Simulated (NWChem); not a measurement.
**C4H6 (SMILES CC#CC) at TPSSh/cc-pVDZ (density fitting with weigend coulomb fitting)**

Aim: the electronic atomisation energy of C4H6 at TPSSh/cc-pVDZ (density fitting with weigend coulomb fitting), from 3 runs. 

Program for the calculation: NWChem 7.3.0.

## Step 1: The structure to begin with

C4H6: 10 atoms, total charge 0, spin state singlet. As SMILES, `CC#CC`. The shape is that of a PBE0-D4/def2-TZVP optimisation.

Bond lengths: C1–C2 1.451 Å, C2–C3 1.202 Å, C3–C4 1.451 Å, C1–H5 1.093 Å, C1–H6 1.093 Å, C1–H7 1.093 Å, C4–H8 1.093 Å, C4–H9 1.093 Å, C4–H10 1.093 Å. Some angles: C1–C2–C3 180.0°, C2–C3–C4 180.0°, C2–C1–H5 111.1°, C2–C1–H6 111.1°, C2–C1–H7 111.1°, C3–C4–H8 111.1°, C3–C4–H9 111.1°, C3–C4–H10 111.1°, H5–C1–H6 107.8°, H5–C1–H7 107.8°.

## Step 2: A single-point energy at TPSSh/cc-pVDZ (density fitting with weigend coulomb fitting)

The input, c4h6.nw:

```
start c4h6
title "C4H6"
memory 2200 mb
geometry units angstrom noautosym nocenter noautoz
  C     -0.988400     1.211300    -1.318100
  C     -0.283900     0.351000    -0.385600
  C      0.299800    -0.361500     0.386500
  C      1.005100    -1.221500     1.318700
  H     -1.555600     0.623200    -2.044200
  H     -1.691300     1.865400    -0.795800
  H     -0.291300     1.844700    -1.872600
  H      2.083000    -1.195200     1.139600
  H      0.830200    -0.909200     2.351500
  H      0.675500    -2.259300     1.223000
end
basis spherical bse
  C library cc-pVDZ
  H library cc-pVDZ
end
basis "cd basis" spherical
  C library "weigend coulomb fitting"
  H library "weigend coulomb fitting"
end
dft
  xc xctpssh
  grid fine
  convergence energy 1e-08
  maxiter 100
  mulliken
  noprint "final vectors analysis"
end
task dft energy
```

The run is started by

```
$ nwchem c4h6.nw > c4h6.out
```

Log:

```text
[...]
          Wavefunction type:  closed shell.
          No. of atoms     :    10
          No. of electrons :    30
[...]
          Charge           :     0
          Spin multiplicity:     1
[...]
          AO basis - number of functions:    86
[...]
              XC Information
              --------------
                  TPSS hybrid Method XC Functional
                     Hartree-Fock (Exact) Exchange  0.100
                  TPSS metaGGA Exchange Functional  0.900
             TPSS03 metaGGA Correlation Functional  1.000
[...]
 d= 0,ls=0.0,diis     1   -155.9594047258 -2.56D+02  8.19D-03  2.61D-01     2.6
[...]
 d= 0,ls=0.0,diis     7   -155.9975109067 -9.55D-09  2.10D-06  5.70D-08    13.5
         Total DFT energy =     -155.997510906675
      One electron energy =     -406.735395985659
           Coulomb energy =      174.315820677908
    Exchange-Corr. energy =      -23.946158607081
 Nuclear repulsion energy =      100.368223008157
[...]
      Total Density - Mulliken Population Analysis
     ---------------------------------------------
    Atom       Charge   Shell Charges
 -----------   ------   -------------------------------------------------------
    1 C    6     5.97   2.01  0.66  0.22  2.13  0.89  0.06
    2 C    6     6.21   2.01  0.67  0.60  2.05  0.82  0.06
    3 C    6     6.21   2.01  0.67  0.60  2.05  0.82  0.06
    4 C    6     5.97   2.01  0.66  0.22  2.13  0.89  0.06
    5 H    1     0.94   0.75  0.16  0.03
    6 H    1     0.94   0.75  0.16  0.03
    7 H    1     0.94   0.75  0.16  0.03
    8 H    1     0.94   0.75  0.16  0.03
    9 H    1     0.94   0.75  0.16  0.03
   10 H    1     0.94   0.75  0.16  0.03
[...]
```

Wall time 14 s (1 thread of Intel Xeon 6975P-C (Granite Rapids), shared host); peak memory 0.12 GiB.

## Step 3: The C atom, same level

The input, m1.nw:

```
echo
START m1
TITLE "C energy"
memory total 2200 mb
charge 0

GEOMETRY noautosym nocenter noautoz
  C     0.000000    0.000000    0.000000
END

BASIS "ao basis" spherical bse
  * library cc-pVDZ
END

BASIS "cd basis" spherical
  * library "weigend coulomb fitting"
END

DFT
  xc xctpssh
  mult 3
  grid fine
  convergence energy 1e-08
  maxiter 100
  mulliken
  print low
END

TASK dft energy
```

Run the same way, it converges to -37.85575 Eh (log not shown).

## Step 4: The H atom, same level

The input, h.nw:

```
start h
memory stack 880 mb heap 220 mb global 1100 mb

geometry noautosym nocenter noautoz
 H     0.000000    0.000000    0.000000
end

basis spherical bse
 * library cc-pVDZ
end

basis "cd basis" spherical
 * library "weigend coulomb fitting"
end

dft
 xc xctpssh
 mult 2
 grid fine
 convergence energy 1e-08
 iterations 100
 mulliken
 print low
end

task dft energy
```

The run is started by

```
$ nwchem h.nw > h.out
```

Log:

```text
[...]
 d= 0,ls=0.0,diis     1     -0.4992576019 -4.99D-01  4.96D-04  1.71D-06     0.1
[...]
 d= 0,ls=0.0,diis     4     -0.4992589950 -5.56D-13  8.72D-09  5.00D-16     0.1
[...]
         Total DFT energy =       -0.499258995033
      One electron energy =       -0.499277241562
           Coulomb energy =        0.313106207181
    Exchange-Corr. energy =       -0.313087960652
 Nuclear repulsion energy =        0.000000000000
[...]
      Total Density - Mulliken Population Analysis
     ---------------------------------------------
    Atom       Charge   Shell Charges
 -----------   ------   -------------------------------------------------------
    1 H    1     1.00   0.55  0.45  0.00
     --------------------------------------------
      Spin Density - Mulliken Population Analysis
     --------------------------------------------
    Atom       Charge   Shell Charges
 -----------   ------   -------------------------------------------------------
    1 H    1     1.00   0.55  0.45  0.00
[...]
      <S2> =      0.7500 (Exact =     0.7500)
[...]
```

It took 0.66 s on 1 thread of Intel Xeon 6975P-C (Granite Rapids), shared host; peak memory 0.1 GiB.

## Step 5: Outcome

Level: TPSSh/cc-pVDZ (density fitting with weigend coulomb fitting).

| quantity | value |
| --- | --- |
| molecule: total energy | -155.99751 Eh |
| molecule: dipole moment | 0.00 D |
| C atom: total energy | -37.85575 Eh |
| C atom: ⟨S²⟩ | 2.003 |
| H atom: total energy | -0.49926 Eh |
| H atom: ⟨S²⟩ | 0.750 |
| electronic atomisation energy | 42.966 eV |

What this shows: Taking the molecule apart into free atoms costs 42.97 eV (4146 kJ/mol), before zero-point energy and without spin-orbit coupling. Mulliken charges (molecule) run from -0.21 on C2 to +0.06 on H5.
